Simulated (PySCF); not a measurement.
# C7H11F: a tour of settings, part 2 of 2

PySCF 2.14.0. Atoms count from 0.

### 4 NMR shieldings: PBE0/pcSseg-1

Job settings and geometry (Å):

```
{"job": {"kind": "nmr", "xc": "PBE0", "basis": "pcSseg-1", "pop": true, "scf": {"damp": 2.0, "max_cycle": 95}}, "charge": 0, "multiplicity": 1}
C      2.050764    -0.675086     0.062471
C      0.684844    -0.058781     0.214894
C      0.529338     1.402053     0.531737
C      0.081260     0.875465    -0.798234
C     -1.401724     0.592032    -0.938882
C     -1.668359    -0.677931    -0.109341
C     -0.428130    -0.938037     0.758481
F     -0.700687    -0.632901     2.084782
H      2.444352    -0.972288     1.033288
H      2.003591    -1.556476    -0.576390
H      2.738113     0.039052    -0.384432
H     -0.222950     1.690362     1.249882
H      1.426284     2.001580     0.571357
H      0.628602     1.158763    -1.685452
H     -1.669565     0.435224    -1.983411
H     -1.990833     1.431727    -0.565991
H     -2.546714    -0.578282     0.526978
H     -1.825708    -1.531562    -0.767877
H     -0.142279    -1.995662     0.768680
```

With the program's defaults for keys left out, this is: GIAO PBE0/pcSseg-1 NMR shielding, non-relativistic, gas phase.

Standard output:

```text
damping 2.00 in the first 6 cycles
final grid: 149152 points
cycle   1  E = -372.6530735266  dE =  1.145e+00  |g| = 5.584e-01  |ddm| = 3.843e+00
cycle   2  E = -372.0953044649  dE =  5.578e-01  |g| = 1.780e+00  |ddm| = 8.431e-01
cycle   3  E = -364.1332571544  dE =  7.962e+00  |g| = 5.949e+00  |ddm| = 4.423e+00
cycle   4  E = -318.0978295084  dE =  4.604e+01  |g| = 1.483e+01  |ddm| = 8.666e+00
cycle   5  E = -186.7024641650  dE =  1.314e+02  |g| = 2.322e+01  |ddm| = 1.341e+01
cycle   6  E = -72.3925906010  dE =  1.143e+02  |g| = 2.501e+01  |ddm| = 8.969e+01
cycle   7  E = -60.4001962641  dE =  1.199e+01  |g| = 2.440e+01  |ddm| = 9.327e+01
cycle   8  E = -293.6727816621  dE = -2.333e+02  |g| = 1.631e+01  |ddm| = 5.587e+01
cycle   9  E = -332.6217845945  dE = -3.895e+01  |g| = 1.094e+01  |ddm| = 5.021e+01
cycle  10  E = -340.8432187011  dE = -8.221e+00  |g| = 8.671e+00  |ddm| = 3.802e+01
cycle  11  E = -357.9356040824  dE = -1.709e+01  |g| = 5.991e+00  |ddm| = 3.841e+01
cycle  12  E = -371.5875068935  dE = -1.365e+01  |g| = 2.267e+00  |ddm| = 1.861e+01
cycle  13  E = -372.6009429181  dE = -1.013e+00  |g| = 7.051e-01  |ddm| = 3.182e+00
cycle  14  E = -372.6903563870  dE = -8.941e-02  |g| = 3.432e-01  |ddm| = 8.543e-01
cycle  15  E = -372.7174480562  dE = -2.709e-02  |g| = 6.034e-02  |ddm| = 3.184e-01
cycle  16  E = -372.7180728697  dE = -6.248e-04  |g| = 3.360e-02  |ddm| = 8.965e-02
cycle  17  E = -372.7183170904  dE = -2.442e-04  |g| = 8.985e-03  |ddm| = 3.793e-02
cycle  18  E = -372.7183376463  dE = -2.056e-05  |g| = 2.122e-03  |ddm| = 1.369e-02
cycle  19  E = -372.7183385219  dE = -8.756e-07  |g| = 8.800e-04  |ddm| = 2.873e-03
cycle  20  E = -372.7183386869  dE = -1.649e-07  |g| = 2.035e-04  |ddm| = 8.713e-04
cycle  21  E = -372.7183386959  dE = -9.028e-09  |g| = 2.958e-05  |ddm| = 2.489e-04
cycle  22  E = -372.7183386961  dE = -1.817e-10  |g| = 1.291e-05  |ddm| = 4.485e-05
converged SCF energy = -372.7183386961

GIAO shielding tensors (ppm)
atom      isotropic    diamagn.    paramagn.     s11        s22        s33       span
  0 C      164.843     242.722     -77.878    143.680    161.956    188.894     45.214
  1 C      150.037     254.985    -104.947    104.279    144.674    201.158     96.879
  2 C      165.042     251.686     -86.644    140.063    157.429    197.634     57.571
  3 C      154.816     251.404     -96.588    102.685    163.283    198.481     95.796
  4 C      154.470     246.025     -91.555    125.966    156.433    181.011     55.045
  5 C      145.881     248.574    -102.693    106.127    154.904    176.611     70.484
  6 C       81.559     239.440    -157.880     50.982     78.276    115.420     64.438
  7 F      367.730     474.323    -106.593    331.011    383.139    389.039     58.028
  8 H       29.706      28.447       1.259     24.978     27.180     36.960     11.983
  9 H       30.083      29.336       0.747     25.288     27.820     37.140     11.852
 10 H       31.202      29.587       1.615     25.857     28.926     38.824     12.967
 11 H       30.912      31.811      -0.900     25.302     29.750     37.682     12.380
 12 H       31.071      32.403      -1.332     25.494     27.389     40.330     14.837
 13 H       30.523      33.129      -2.607     23.925     28.281     39.363     15.438
 14 H       29.722      30.038      -0.317     24.658     27.386     37.121     12.462
 15 H       29.818      29.416       0.402     25.139     27.727     36.589     11.449
 16 H       29.822      29.232       0.591     25.252     27.585     36.629     11.377
 17 H       29.360      30.166      -0.805     24.389     28.224     35.468     11.079
 18 H       26.464      31.018      -4.554     24.316     26.172     28.902      4.586
```

Run time: 75 s. Hardware: 1 thread of Arm Neoverse N1, shared host; peak memory 0.8 GiB.

Despite a damping factor outside the range 0 to 1, the SCF converged in 22 cycles.

In short: δ C6 105.4, C5 41.0, C1 36.9, C4 32.5, H18 5.25, H17 2.36 ppm.

### 5 Shielding tensors: PBE0/pcSseg-1

Same as in step 4 but for these lines:

```diff
@@ -1,2 +1,2 @@
-{"job": {"kind": "nmr", "xc": "PBE0", "basis": "pcSseg-1", "pop": true, "scf": {"damp": 2.0, "max_cycle": 95}}, "charge": 0, "multiplicity": 1}
+{"job": {"kind": "nmr", "xc": "PBE0", "basis": "pcSseg-1", "pop": true, "scf": {"guess": "sap"}, "grid": 3}, "charge": 0, "multiplicity": 1}
 C      2.050764    -0.675086     0.062471
```

Level: GIAO PBE0/pcSseg-1 NMR shielding, non-relativistic, gas phase.

Standard output:

```text
final grid: 220976 points
cycle   1  E = -321.7578351101  dE =  4.096e+01  |g| = 1.098e+01  |ddm| = 6.546e+01
cycle   2  E = -257.8149866159  dE =  6.394e+01  |g| = 1.825e+01  |ddm| = 6.379e+01
cycle   3  E = -339.0429267065  dE = -8.123e+01  |g| = 9.134e+00  |ddm| = 2.506e+01
cycle   4  E = -364.0227347214  dE = -2.498e+01  |g| = 5.877e+00  |ddm| = 1.358e+01
cycle   5  E = -367.0931152131  dE = -3.070e+00  |g| = 3.871e+00  |ddm| = 1.702e+01
cycle   6  E = -372.1517140661  dE = -5.059e+00  |g| = 1.458e+00  |ddm| = 1.196e+01
cycle   7  E = -372.6178204736  dE = -4.661e-01  |g| = 7.177e-01  |ddm| = 1.948e+00
cycle   8  E = -372.6923505146  dE = -7.453e-02  |g| = 3.149e-01  |ddm| = 6.720e-01
cycle   9  E = -372.7166472276  dE = -2.430e-02  |g| = 8.344e-02  |ddm| = 3.805e-01
cycle  10  E = -372.7181262654  dE = -1.479e-03  |g| = 2.896e-02  |ddm| = 1.033e-01
cycle  11  E = -372.7183099213  dE = -1.837e-04  |g| = 1.197e-02  |ddm| = 4.403e-02
cycle  12  E = -372.7183367879  dE = -2.687e-05  |g| = 2.847e-03  |ddm| = 1.495e-02
cycle  13  E = -372.7183385204  dE = -1.733e-06  |g| = 4.844e-04  |ddm| = 2.334e-03
cycle  14  E = -372.7183385717  dE = -5.124e-08  |g| = 1.218e-04  |ddm| = 8.327e-04
cycle  15  E = -372.7183385748  dE = -3.123e-09  |g| = 3.942e-05  |ddm| = 1.903e-04
cycle  16  E = -372.7183385751  dE = -3.586e-10  |g| = 8.856e-06  |ddm| = 3.732e-05
converged SCF energy = -372.7183385751

GIAO shielding tensors (ppm)
atom      isotropic    diamagn.    paramagn.     s11        s22        s33       span
  0 C      164.842     242.723     -77.881    143.678    161.954    188.893     45.215
  1 C      150.036     254.985    -104.948    104.279    144.673    201.158     96.879
  2 C      165.042     251.686     -86.644    140.063    157.429    197.634     57.572
  3 C      154.817     251.405     -96.589    102.685    163.284    198.481     95.797
  4 C      154.470     246.024     -91.555    125.966    156.432    181.011     55.045
  5 C      145.880     248.574    -102.694    106.126    154.904    176.611     70.485
  6 C       81.560     239.440    -157.880     50.982     78.276    115.420     64.438
  7 F      367.731     474.323    -106.592    331.011    383.141    389.040     58.028
  8 H       29.706      28.447       1.258     24.978     27.180     36.960     11.983
  9 H       30.083      29.336       0.746     25.288     27.820     37.140     11.852
 10 H       31.202      29.587       1.615     25.857     28.926     38.823     12.966
 11 H       30.912      31.811      -0.900     25.303     29.750     37.682     12.380
 12 H       31.071      32.403      -1.332     25.493     27.389     40.330     14.837
 13 H       30.523      33.129      -2.607     23.925     28.281     39.363     15.439
 14 H       29.722      30.038      -0.317     24.658     27.386     37.121     12.462
 15 H       29.818      29.416       0.402     25.140     27.727     36.589     11.449
 16 H       29.822      29.232       0.591     25.252     27.585     36.630     11.377
 17 H       29.360      30.166      -0.805     24.389     28.224     35.468     11.079
 18 H       26.464      31.018      -4.554     24.316     26.172     28.902      4.586
```

Run time: 81 s. Hardware: 1 thread of Arm Neoverse N1, shared host; peak memory 0.88 GiB.

This run: δ C6 105.4, C5 41.0, C1 36.9, C4 32.5, H18 5.25, H17 2.36 ppm.

### 6 Shielding tensors: B97-2/SBKJC-VDZ

Same as in step 5 but for these lines:

```diff
@@ -1,2 +1,2 @@
-{"job": {"kind": "nmr", "xc": "PBE0", "basis": "pcSseg-1", "pop": true, "scf": {"guess": "sap"}, "grid": 3}, "charge": 0, "multiplicity": 1}
+{"job": {"kind": "nmr", "xc": "B97-2", "basis": "SBKJC-VDZ", "pop": false, "grid": 0, "scf": {"max_cycle": 86}}, "charge": 0, "multiplicity": 1}
 C      2.050764    -0.675086     0.062471
```

Method: GIAO B97-2/SBKJC-VDZ NMR shielding, non-relativistic, gas phase.

Standard output:

```text
final grid: 15512 points
cycle   1  E = -69.1719782431  dE = -3.139e+00  |g| = 2.383e+00  |ddm| = 1.044e+01
cycle   2  E = -69.1343862052  dE =  3.759e-02  |g| = 2.162e+00  |ddm| = 9.331e+00
cycle   3  E = -70.3291254435  dE = -1.195e+00  |g| = 1.411e-01  |ddm| = 3.700e+00
cycle   4  E = -70.3313783543  dE = -2.253e-03  |g| = 9.612e-02  |ddm| = 5.863e-01
cycle   5  E = -70.3340607388  dE = -2.682e-03  |g| = 8.674e-03  |ddm| = 2.148e-01
cycle   6  E = -70.3340780771  dE = -1.734e-05  |g| = 3.408e-03  |ddm| = 2.882e-02
cycle   7  E = -70.3340812631  dE = -3.186e-06  |g| = 7.478e-04  |ddm| = 9.394e-03
cycle   8  E = -70.3340814385  dE = -1.754e-07  |g| = 1.040e-04  |ddm| = 2.923e-03
cycle   9  E = -70.3340814412  dE = -2.774e-09  |g| = 5.078e-05  |ddm| = 3.832e-04
cycle  10  E = -70.3340814419  dE = -6.567e-10  |g| = 5.762e-06  |ddm| = 1.046e-04
converged SCF energy = -70.3340814419

GIAO shielding tensors (ppm)
atom      isotropic    diamagn.    paramagn.     s11        s22        s33       span
  0 C          nan         nan         nan        nan        nan        nan        nan
  1 C          nan         nan         nan        nan        nan        nan        nan
  2 C          nan         nan         nan        nan        nan        nan        nan
  3 C          nan         nan         nan        nan        nan        nan        nan
  4 C          nan         nan         nan        nan        nan        nan        nan
  5 C          nan         nan         nan        nan        nan        nan        nan
  6 C          nan         nan         nan        nan        nan        nan        nan
  7 F          nan         nan         nan        nan        nan        nan        nan
  8 H       28.247      28.002       0.245     24.306     26.045     34.391     10.085
  9 H       28.612      29.646      -1.034     24.313     26.982     34.542     10.229
 10 H       29.265      28.637       0.629     24.262     27.055     36.479     12.217
 11 H       31.557      35.114      -3.557     26.492     32.847     35.332      8.841
 12 H       30.602      32.868      -2.267     23.901     28.787     39.117     15.215
 13 H       30.637      32.164      -1.527     24.286     30.478     37.146     12.860
 14 H       30.172      29.652       0.520     27.392     28.356     34.769      7.377
 15 H       30.200      30.798      -0.598     26.617     30.583     33.401      6.784
 16 H       30.940      30.388       0.552     27.305     29.980     35.534      8.229
 17 H       31.034      31.084      -0.050     27.186     30.922     34.993      7.807
 18 H       28.251      31.291      -3.039     25.710     28.864     30.179      4.470
```

It took 7.4 s on 1 thread of Arm Neoverse N1, shared host; peak memory 0.53 GiB.

The run ended normally, but its values are not to be used for the molecule: the shieldings of some atoms came out as not-a-number; grid level 0 is too coarse; the basis SBKJC-VDZ leaves the core to a potential or lacks core functions, which properties at the nuclei need.

### 7 Summary of results

This closing draws on all 2 parts.

| quantity | value |
| --- | --- |
| 13C shifts against TMS (PBE0/pcSseg-1) | 105.4, 41.0, 36.9, 32.5, 32.1, 22.1, 21.9 ppm |
| 1H shifts against TMS (PBE0/pcSseg-1, means over atoms taken as alike) | 5.25, 2.36, 2.00, 1.90, 1.89, 1.39, 1.19, 0.81, 0.65 ppm |
| 19F shifts against CFCl3 (PBE0/pcSseg-1) | -196.8 ppm |
| lowest singlet (PBE0/def2-SVPD) | 7.33 eV (169 nm), f = 0.004 |
| brightest single state of those computed | state 5, 8.24 eV, f = 0.048 |
| lowest triplet | 7.23 eV |
| property runs in this session | 5, of which 0 failed and 1 gave unsound results |

In words: Single values in the summary come from the first sound run of each kind (PBE0/pcSseg-1; PBE0/def2-SVPD), which need not be the best level. The most deshielded hydrogen is H18 (hydrogen on an sp3 CH bonded to F), at 5.25 ppm: its carbon carries F, which withdraws density. The first singlet state (HOMO→LUMO 0.98) lies at 7.33 eV and is weak; of the 6 states computed, the strongest absorption comes from state 5 at 8.24 eV. The lowest triplet lies 0.10 eV below the lowest singlet (triplets in Tamm-Dancoff, singlets in full TDDFT). At PBE0/def2-SVPD, states above −ε(HOMO) (7.79 eV) lie where TDDFT describes them poorly and they hang on the basis; the brightest is among them.
